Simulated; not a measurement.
# AlH3 (SMILES [AlH3]): RPA@PBE/3-21G

What is the electronic atomisation energy of AlH3 at RPA@PBE/3-21G? 

Program for the calculation: unnamed code.

74 further runs of the same task are left out: 3 that didn't finish, 71 set aside as unsound or not needed.

## 1. The structure to begin with

AlH3 has 4 atoms, charge 0, and is taken as a singlet. As SMILES, `[AlH3]`. The shape is that of a PBE0-D4/def2-TZVP optimisation.

Bond lengths: Al1–H2 1.586 Å, Al1–H3 1.586 Å, Al1–H4 1.586 Å. Angles: H2–Al1–H3 120.0°, H2–Al1–H4 120.0°, H3–Al1–H4 120.0°.

## 2. A single-point energy at RPA@PBE/3-21G

Input file run.yaml:

```yaml
crystal:
  periodic: [false, false, false]
  atoms:
    - symbol: Al
      position_ang: [0.013700, -0.014800, -0.005100]
    - symbol: H
      position_ang: [0.633200, 0.670900, 1.283600]
    - symbol: H
      position_ang: [-1.340800, -0.832000, 0.105100]
    - symbol: H
      position_ang: [0.749400, 0.115700, -1.403900]
basis:
  gaussian: {orbitals: 3-21G.json}
hamiltonian: {xc: {name: PBE}}
correlation: {method: rpa, frozen_orbitals: {Al: 5, H: 0}}
accuracy: high
```

The basis set 3-21G is read from a file made from the Basis Set Exchange's data (not shown).

The run is started by

```sh
dft run run.yaml --threads 1 --pin off --max-ram 2610MiB --events-out events.jsonl --progress --plain --runs-dir runs
```

Output:

```text
Warning: RAYON_NUM_THREADS=1 ignored (pool sized by the plan → 1); use --threads N
Functional definition: PBE
  name "PBE"
  parameter kappa = 0.804
  parameter beta = 0.06672455060314922
  exchange = pbe_x(kappa = kappa, mu = beta*pi^2/3)
  correlation = pbe_c(beta = beta)
374 factors; integrals over basis functions are off by at most 2.6e-9 eV
mean field evaluation 1: about -6603.0673 eV, gradient 1.2e1 eV
mean field evaluation 2: about -6603.0589 eV, gradient 1.2e1 eV
mean field evaluation 4: about -6603.6632 eV, gradient 8.1e-1 eV
mean field evaluation 8: about -6603.6660 eV, gradient 2.8e-4 eV
mean field -6603.66596163 eV, -242.6802479642 hartree, gradient 1.7e-8 eV, S^2 0.000000; 0 other end points of the search recorded, 0 dependent functions left out
5 core orbitals not correlated: weight in the atoms' cores, before any rotation towards them, 1.000 or more for the frozen orbitals, at most 0.000 for the correlated occupied ones
reference -6592.63010634 eV, -242.2746877628 hartree; 3, 3 occupied and 11, 11 virtual orbitals, 374 factors
Total energy: -6595.53550194 eV, -242.3814590818 hartree
```

Run time: 0.81 s. Hardware: 1 thread of Arm Neoverse V2, shared host.

## 3. The Al atom at the same level

Input file job.yaml:

```yaml
basis:
  gaussian: {orbitals: 3-21G.json}
crystal:
  periodic: [false, false, false]
  atoms:
    - symbol: Al
      position_ang: [0.000000, 0.000000, 0.000000]
magnetization: {spin_polarized: true, initial_magnetization: 1}
hamiltonian: {xc: {name: PBE}}
correlation: {method: rpa, frozen_orbitals: {Al: 5}}
accuracy: high
```

The basis set 3-21G is read from a file made from the Basis Set Exchange's data (not shown).

Run the same way, it converges to -240.60567 Eh (log not shown).

## 4. The H atom, same level

Input file input.yaml:

```yaml
basis:
  gaussian:
    orbitals: 3-21G.json
crystal:
  periodic: [false, false, false]
  atoms:
    - {symbol: H, position_ang: [0.000000, 0.000000, 0.000000]}
hamiltonian:
  xc: pbe
accuracy: high
total_charge: 0
correlation:
  method: rpa
  frozen_orbitals: {H: 0}
magnetization:
  spin_polarized: true
  initial_magnetization: 1
```

The basis set 3-21G is read from a file made from the Basis Set Exchange's data (not shown).

Run the same way, it converges to -0.50137 Eh (log not shown).

## 5. Results

Level: RPA@PBE/3-21G, 5 core orbitals frozen.

| quantity | value |
| --- | --- |
| molecule: total energy | -242.38146 Eh |
| molecule: RPA correlation energy (valence) | -106.8 mEh |
| Al atom: total energy | -240.60567 Eh |
| Al atom: RPA correlation energy (valence) | -57.9 mEh |
| Al atom: ⟨S²⟩ of the reference determinant | 0.750 |
| H atom: total energy | -0.50137 Eh |
| H atom: RPA correlation energy | -5.2 mEh |
| H atom: ⟨S²⟩ of the reference determinant | 0.750 |
| electronic atomisation energy | 7.392 eV |

What this shows: Taking the molecule apart into free atoms costs 7.39 eV (713 kJ/mol), before zero-point energy and without spin-orbit coupling. The basis has no polarisation functions, which makes bonds too weak.
